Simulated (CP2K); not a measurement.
# CH3BClFO (SMILES OC(F)BCl) at AM1

What is the vertical ionisation energy of CH3BClFO at AM1? 

The results are computed with CP2K 2026.2.

5 further runs of the same task are left out: 5 set aside as unsound or not needed.

### 1 The structure to begin with

CH3BClFO: 8 atoms, total charge 0, spin state singlet. SMILES: `OC(F)BCl`. The shape is that of a PBE0-D4/def2-TZVP optimisation. This is one conformer, not always the lowest.

Bond lengths: O1–C2 1.377 Å, C2–F3 1.399 Å, C2–B4 1.589 Å, B4–Cl5 1.732 Å, O1–H6 0.962 Å, C2–H7 1.097 Å, B4–H8 1.189 Å. Angles: O1–C2–F3 110.4°, O1–C2–B4 107.3°, F3–C2–B4 107.0°, C2–B4–Cl5 119.9°, O1–C2–H7 112.0°, F3–C2–H7 105.2°, B4–C2–H7 114.8°, C2–O1–H6 109.9°, C2–B4–H8 120.8°, Cl5–B4–H8 119.3°.

### 2 A single-point energy at AM1

molecule.xyz reads:

```xyz
8

O     -0.045500     0.346900     1.395700
C      0.458900     0.058800     0.147300
F      1.315100    -1.045400     0.209200
B     -0.767200    -0.356700    -0.774700
Cl    -1.105700     0.541100    -2.217200
H      0.620500     0.802400     1.920200
H      1.073200     0.877500    -0.246600
H     -1.457200    -1.281600    -0.489900
```

run.inp reads:

```
&GLOBAL
    PROJECT run
    RUN_TYPE ENERGY
    PRINT_LEVEL MEDIUM
&END GLOBAL

&FORCE_EVAL
    METHOD Quickstep
    &DFT
        &QS
            METHOD AM1
            EPS_DEFAULT 1.0E-10
            &SE
                &COULOMB
                    CUTOFF [angstrom] 50
                    RC_RANGE [angstrom] 0
                &END COULOMB
                &EXCHANGE
                    CUTOFF [angstrom] 50
                    RC_RANGE [angstrom] 0
                &END EXCHANGE
            &END SE
        &END QS
        &POISSON
            PERIODIC NONE
            POISSON_SOLVER ANALYTIC
        &END POISSON
        &SCF
            SCF_GUESS ATOMIC
            EPS_SCF 1.0E-06
            MAX_SCF 100
            ADDED_MOS 2
            &DIAGONALIZATION
                ALGORITHM STANDARD
            &END DIAGONALIZATION
            &MIXING
                METHOD DIRECT_P_MIXING
                ALPHA 0.4
            &END MIXING
        &END SCF
        &PRINT
            &MOMENTS
                PERIODIC F
                REFERENCE COM
                MAX_MOMENT 1
            &END MOMENTS
            &MO ON
                ENERGIES T
                OCCUPATION_NUMBERS T
                NDIGITS 6
                &EACH
                    QS_SCF 0
                &END EACH
                ADD_LAST NUMERIC
            &END MO
            &HIRSHFELD OFF
            &END HIRSHFELD
        &END PRINT
    &END DFT
    &SUBSYS
        &CELL
            ABC 14.8 14.2 16.1
            PERIODIC NONE
        &END CELL
        &TOPOLOGY
            COORD_FILE_NAME molecule.xyz
            COORD_FILE_FORMAT XYZ
            &CENTER_COORDINATES
            &END CENTER_COORDINATES
        &END TOPOLOGY
    &END SUBSYS
&END FORCE_EVAL
```

Started as:

```bash
$ OMP_NUM_THREADS=1 cp2k.psmp -i run.inp -o run.out
```

The program printed:

```text
CP2K| version string:                                       CP2K version 2026.2
[...]
 GLOBAL| Method name                                                        CP2K
[...]
 GLOBAL| Run type                                                         ENERGY
[...]
                             - Atoms:                                          8
[...]
                             - Spherical basis functions:                     23
[...]
 Number of electrons:                                                         30
[...]
     1 P_Mix/Diag. 0.40E+00    0.0     0.69642253       -46.2311560017 -4.62E+01
[...]
    17 DIIS/Diag.  0.14E-06    0.0     0.00000020       -52.1670923708 -5.17E-12
  *** SCF run converged in    17 steps ***
  Core-core repulsion energy [eV]:                           2113.87180710779512
  Core Hamiltonian energy [eV]:                             -2332.22133759793951
  Two-electron integral energy [eV]:                        -2402.37848938595107
  Electronic energy [eV]:                                   -3533.41058229091504
  Total energy [eV]:                                        -1419.53877518312015
  Atomic reference energy [eV]:                              1414.04293843185792
  Heat of formation [kcal/mol]:                              -126.73701632013791
[...]
 SE_DIPOLE| Moment [Debye]         -0.52337063      -1.07439188      -0.33586990
 SE_DIPOLE| Derivative [a.u.]       0.00000000       0.00000000       0.00000000
 ENERGY| Total FORCE_EVAL ( QS ) energy [hartree]            -52.167092370831305
[...]
```

It took 1.3 s on 1 thread of Intel Xeon Platinum 8175M at 2.50GHz (Skylake/Cascade Lake), shared host; peak memory 0.19 GiB.

### 3 The doublet cation

molecule.xyz is that of step 2.

calc.inp reads:

```
&GLOBAL
 PROJECT calc
 RUN_TYPE ENERGY
 PRINT_LEVEL MEDIUM
&END GLOBAL

&FORCE_EVAL
 METHOD Quickstep
 &DFT
  CHARGE 1
  MULTIPLICITY 2
  UKS T
  # Quickstep
  &QS
   METHOD AM1
   EPS_DEFAULT 1.0E-10
   &SE
    &COULOMB
     CUTOFF [angstrom] 50
     RC_RANGE [angstrom] 0
    &END COULOMB
    &EXCHANGE
     CUTOFF [angstrom] 50
     RC_RANGE [angstrom] 0
    &END EXCHANGE
   &END SE
  &END QS
  # isolated system
  &POISSON
   PERIODIC NONE
   POISSON_SOLVER ANALYTIC
  &END POISSON
  &SCF
   SCF_GUESS ATOMIC
   EPS_SCF 1.0E-06
   MAX_SCF 100
   ADDED_MOS 2
   &DIAGONALIZATION
    ALGORITHM STANDARD
   &END DIAGONALIZATION
   &MIXING
    METHOD DIRECT_P_MIXING
    ALPHA 0.4
   &END MIXING
  &END SCF
  # extra output
  &PRINT
   &MOMENTS
    PERIODIC F
    REFERENCE COM
    MAX_MOMENT 1
   &END MOMENTS
   &MO ON
    ENERGIES T
    OCCUPATION_NUMBERS T
    NDIGITS 6
    &EACH
     QS_SCF 0
    &END EACH
    ADD_LAST NUMERIC
   &END MO
   &HIRSHFELD OFF
   &END HIRSHFELD
  &END PRINT
 &END DFT
 &SUBSYS
  &CELL
   ABC [angstrom] 14.8 14.2 16.1
   PERIODIC NONE
  &END CELL
  &TOPOLOGY
   COORD_FILE_NAME molecule.xyz
   COORD_FILE_FORMAT XYZ
   &CENTER_COORDINATES
   &END CENTER_COORDINATES
  &END TOPOLOGY
 &END SUBSYS
&END FORCE_EVAL
```

Started as:

```bash
$ OMP_NUM_THREADS=1 cp2k.psmp calc.inp > calc.out
```

The program printed:

```text
CP2K| version string:                                       CP2K version 2026.2
[...]
 GLOBAL| Method name                                                        CP2K
[...]
 GLOBAL| Run type                                                         ENERGY
[...]
                             - Atoms:                                          8
[...]
                             - Spherical basis functions:                     23
[...]
 Number of electrons:                                                         15
[...]
     1 P_Mix/Diag. 0.40E+00    0.0     0.37278062       -45.6418600965 -4.56E+01
[...]
    27 DIIS/Diag.  0.12E-06    0.0     0.00000087       -51.7657449473 -5.32E-12
  *** SCF run converged in    27 steps ***
  Core-core repulsion energy [eV]:                           2113.87180710779512
  Core Hamiltonian energy [eV]:                             -2284.98195481446783
  Two-electron integral energy [eV]:                        -2475.01481735169909
  Electronic energy [eV]:                                   -3522.48936349031737
  Total energy [eV]:                                        -1408.61755638252248
  Atomic reference energy [eV]:                              1414.04293843185792
  Heat of formation [kcal/mol]:                               125.11229216765146
[...]
 SE_DIPOLE| Moment [Debye]         -0.33010437      -0.63841791      -0.59444478
 SE_DIPOLE| Derivative [a.u.]       0.00000000       0.00000000       0.00000000
 ENERGY| Total FORCE_EVAL ( QS ) energy [hartree]            -51.765744947335008
[...]
```

Wall time 1.3 s (1 thread of Intel Xeon Platinum 8175M at 2.50GHz (Skylake/Cascade Lake), shared host); peak memory 0.19 GiB.

### 4 What came out

Level: AM1.

| quantity | value |
| --- | --- |
| singlet CH3BClFO: total energy | -52.16709 Eh |
| singlet CH3BClFO: dipole moment | 1.24 D |
| singlet CH3BClFO: HOMO energy | -11.14 eV |
| singlet CH3BClFO: LUMO energy | 0.50 eV |
| singlet CH3BClFO: HOMO–LUMO gap | 11.64 eV |
| singlet CH3BClFO: heat of formation | -126.7 kcal/mol |
| doublet cation: total energy | -51.76574 Eh |
| doublet cation: HOMO energy (highest over α and β) | -17.50 eV |
| doublet cation: LUMO energy (lowest over α and β) | -10.66 eV |
| doublet cation: heat of formation | 125.1 kcal/mol |
| vertical ionisation energy (to the doublet cation) | 10.921 eV |

Removing an electron at fixed nuclei costs 10.92 eV (252 kcal/mol).
